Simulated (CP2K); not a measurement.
# CH4FNSi (SMILES [H]/N=C\[SiH2]F): PM3

Aim: the vertical electron affinity of CH4FNSi at PM3, from 2 runs. The job is set up through an ASE script.

The calculation is run with CP2K 2026.2.

3 further runs of the same task are left out: 3 set aside as unsound or not needed.

### 1 The molecule

CH4FNSi has 8 atoms, charge 0, and is taken as a singlet. SMILES: `[H]/N=C\[SiH2]F`. The shape is that of a GFN2-xTB optimisation. This is one conformer, not always the lowest.

Bond lengths: N1–C2 1.259 Å, C2–Si3 1.905 Å, Si3–F4 1.612 Å, N1–H5 1.021 Å, C2–H6 1.090 Å, Si3–H7 1.452 Å, Si3–H8 1.453 Å. Angles: N1–C2–Si3 127.7°, C2–Si3–F4 105.3°, N1–C2–H6 114.3°, Si3–C2–H6 118.0°, C2–N1–H5 115.0°, C2–Si3–H7 111.4°, C2–Si3–H8 111.5°, F4–Si3–H7 105.7°, F4–Si3–H8 105.6°, H7–Si3–H8 116.4°.

### 2 Energy and forces at PM3

run.py

```python
import numpy as np
from ase import Atoms
from ase.calculators.cp2k import CP2K

atoms = Atoms(['N', 'C', 'Si', 'F', 'H', 'H', 'H', 'H'],
              positions=[(-0.548260, 1.651030, -0.619890),
                         (0.108070, 0.959770, 0.202120),
                         (0.253090, -0.938010, 0.273400),
                         (-0.662200, -1.480320, -0.937650),
                         (-1.056330, 1.114750, -1.324810),
                         (0.646280, 1.541870, 0.949870),
                         (1.603970, -1.377090, -0.028470),
                         (-0.344620, -1.472010, 1.485430)])
atoms.set_cell([10.7, 11.1, 10.8])
atoms.center()
template = """
&FORCE_EVAL
  METHOD QS
  &DFT
    ! Quickstep
    &QS
      METHOD PM3
      EPS_DEFAULT 1.0E-10
      &SE
        &COULOMB
          CUTOFF [angstrom] 50
          RC_RANGE [angstrom] 0
        &END COULOMB
        &EXCHANGE
          CUTOFF [angstrom] 50
          RC_RANGE [angstrom] 0
        &END EXCHANGE
      &END SE
    &END QS
    &POISSON
      PERIODIC NONE
      POISSON_SOLVER ANALYTIC
    &END POISSON
    &SCF
      SCF_GUESS ATOMIC
      EPS_SCF 1.0E-06
      MAX_SCF 30
      &OT
        MINIMIZER DIIS
        PRECONDITIONER FULL_ALL
      &END OT
      &OUTER_SCF
        EPS_SCF 1.0E-06
        MAX_SCF 5
      &END OUTER_SCF
    &END SCF
    &PRINT
      &MOMENTS
        PERIODIC F
        REFERENCE COM
        MAX_MOMENT 1
      &END MOMENTS
      &MO_CUBES
        NLUMO 3
        NHOMO -1
        WRITE_CUBE F
      &END MO_CUBES
      &HIRSHFELD OFF
      &END HIRSHFELD
    &END PRINT
  &END DFT
  &SUBSYS
  &END SUBSYS
&END FORCE_EVAL
"""
calc = CP2K(command="cp2k.psmp -s", label="mol", inp=template, basis_set=None, basis_set_file=None, potential_file=None, pseudo_potential=None, xc=None, cutoff=None, max_scf=None, charge=None, uks=False,
            force_eval_method=None, print_level="LOW", poisson_solver=None, stress_tensor=False)
atoms.calc = calc
e = atoms.get_potential_energy()
f = atoms.get_forces()
print(f"energy = {e:.6f} eV")
print("forces (eV/angstrom):")
for s, v in zip(atoms.get_chemical_symbols(), f):
    print(f"{s:2s} {v[0]:10.5f} {v[1]:10.5f} {v[2]:10.5f}")
```

Run with:

```console
$ OMP_NUM_THREADS=1 python run.py
```

The log of the run:

```text
energy = -856.138733 eV
forces (eV/angstrom):
N    -1.26871   -0.23588   -1.69147
C     0.76242   -1.13131    0.93703
Si   -0.90557    0.77912   -1.10478
F    -0.01088    0.08665   -0.01213
H     0.50607    0.74127    0.71679
H     0.14983   -0.01152    0.19559
H     0.70210   -0.10234    0.23370
H     0.06473   -0.12599    0.72527
```

mol.out:

```text
CP2K| version string:                                       CP2K version 2026.2
 CP2K| Input file name                                                   mol.inp

[... 19 lines left out ...]
 *** WARNING in qs_kind_types.F:2264 :: Information provided in the input ***
[... 8 lines left out ...]
 *** WARNING in qs_kind_types.F:2264 :: Information provided in the input ***
[... 86 lines left out ...]
  Heat of formation [kcal/mol]:                               -59.63560677972027
[... 22 lines left out ...]
  *** SCF run converged in    11 steps ***
[... 11 lines left out ...]
  outer SCF iter =    2 RMS gradient =   0.27E-06 energy =        -31.4625208852
[... 3 lines left out ...]
 SE_DIPOLE| Moment [a.u.]          -0.37078971       0.48800191      -0.44798965
[... 3 lines left out ...]
 *** WARNING in qs_scf_post_se.F:140 :: Printing of MO cube files not ***
[... 28 lines left out ...]
 -------------------------------------------------------------------------------
```

It took 2.6 s on 1 thread of AMD EPYC 7R43 (Zen 3), shared host; peak memory 0.18 GiB.

### 3 The doublet anion

cp2k_ase.py

```python
import numpy as np
from ase import Atoms
from ase.calculators.cp2k import CP2K

atoms = Atoms(['N', 'C', 'Si', 'F', 'H', 'H', 'H', 'H'],
              positions=[(-0.548260, 1.651030, -0.619890),
                         (0.108070, 0.959770, 0.202120),
                         (0.253090, -0.938010, 0.273400),
                         (-0.662200, -1.480320, -0.937650),
                         (-1.056330, 1.114750, -1.324810),
                         (0.646280, 1.541870, 0.949870),
                         (1.603970, -1.377090, -0.028470),
                         (-0.344620, -1.472010, 1.485430)])
atoms.set_cell([10.7, 11.1, 10.8])
atoms.center()
inp = """
&FORCE_EVAL
  METHOD Quickstep
  &DFT
    CHARGE -1
    MULTIPLICITY 2
    UKS T
    &QS
      METHOD PM3
      EPS_DEFAULT 1.0E-10
      &SE
        &COULOMB
          CUTOFF [angstrom] 50
          RC_RANGE [angstrom] 0
        &END COULOMB
        &EXCHANGE
          CUTOFF [angstrom] 50
          RC_RANGE [angstrom] 0
        &END EXCHANGE
      &END SE
    &END QS
    # cluster boundary conditions
    &POISSON
      PERIODIC NONE
      POISSON_SOLVER ANALYTIC
    &END POISSON
    &SCF
      SCF_GUESS ATOMIC
      EPS_SCF 1.0E-06
      MAX_SCF 30
      &OT
        MINIMIZER DIIS
        PRECONDITIONER FULL_SINGLE_INVERSE
      &END OT
      &OUTER_SCF
        EPS_SCF 1.0E-06
        MAX_SCF 8
      &END OUTER_SCF
    &END SCF
    # extra output
    &PRINT
      &MOMENTS
        PERIODIC F
        REFERENCE COM
        MAX_MOMENT 1
      &END MOMENTS
      &MO_CUBES
        NLUMO 3
        NHOMO -1
        WRITE_CUBE F
      &END MO_CUBES
      &HIRSHFELD OFF
      &END HIRSHFELD
    &END PRINT
  &END DFT
  &SUBSYS
  &END SUBSYS
&END FORCE_EVAL
"""
calc = CP2K(command="cp2k.psmp -s", label="mol", inp=inp, basis_set=None, basis_set_file=None, potential_file=None, pseudo_potential=None, xc=None, cutoff=None, max_scf=None, charge=None, uks=False,
            force_eval_method=None, print_level="LOW", poisson_solver=None, stress_tensor=False)
atoms.calc = calc
print("E / eV:", round(atoms.get_potential_energy(), 6))
forces = atoms.get_forces()
print(np.array2string(forces, precision=5, suppress_small=True))
print("largest force / (eV/A): %.4f" % np.linalg.norm(forces, axis=1).max())
```

Run with:

```console
$ OMP_NUM_THREADS=1 python cp2k_ase.py
```

The log of the run:

```text
E / eV: -856.277418
[[-1.5435   0.84931 -1.98697]
 [ 0.74572 -1.16287  0.91879]
 [-0.10088  1.73948 -0.00493]
 [-0.42063 -0.39098 -0.56924]
 [ 0.53412  0.4372   0.73491]
 [ 0.11905  0.0165   0.15543]
 [ 0.99426 -0.71451 -0.13613]
 [-0.32815 -0.77413  0.88813]]
largest force / (eV/A): 2.6555
```

mol.out:

```text
CP2K| version string:                                       CP2K version 2026.2
 CP2K| Input file name                                                   mol.inp

[... 25 lines left out ...]
 *** WARNING in qs_kind_types.F:2264 :: Information provided in the input ***
[... 98 lines left out ...]
  Heat of formation [kcal/mol]:                               -25.67827722776647
[... 33 lines left out ...]
  Heat of formation [kcal/mol]:                               -68.43447554841126
[... 30 lines left out ...]
  Total energy [eV]:                                         -856.27741849571134
[... 7 lines left out ...]
 SE_DIPOLE| Dipole type                                             non-periodic
[... 4 lines left out ...]
 *** WARNING in qs_scf_post_se.F:140 :: Printing of MO cube files not ***
[... 28 lines left out ...]
 -------------------------------------------------------------------------------
```

It took 4.2 s on 1 thread of AMD EPYC 7R43 (Zen 3), shared host; peak memory 0.18 GiB.

### 4 Outcome

Level: PM3.

| quantity | value |
| --- | --- |
| singlet CH4FNSi: total energy | -31.46252 Eh |
| singlet CH4FNSi: dipole moment | 1.93 D |
| singlet CH4FNSi: heat of formation | -65.2 kcal/mol |
| doublet anion: total energy | -31.46762 Eh |
| doublet anion: heat of formation | -68.4 kcal/mol |
| vertical electron affinity (to the doublet anion) | 0.139 eV |

In words: At fixed nuclei the extra electron is bound by 0.14 eV (3.2 kcal/mol). A minimal valence basis can't be trusted even for the sign of an electron affinity.
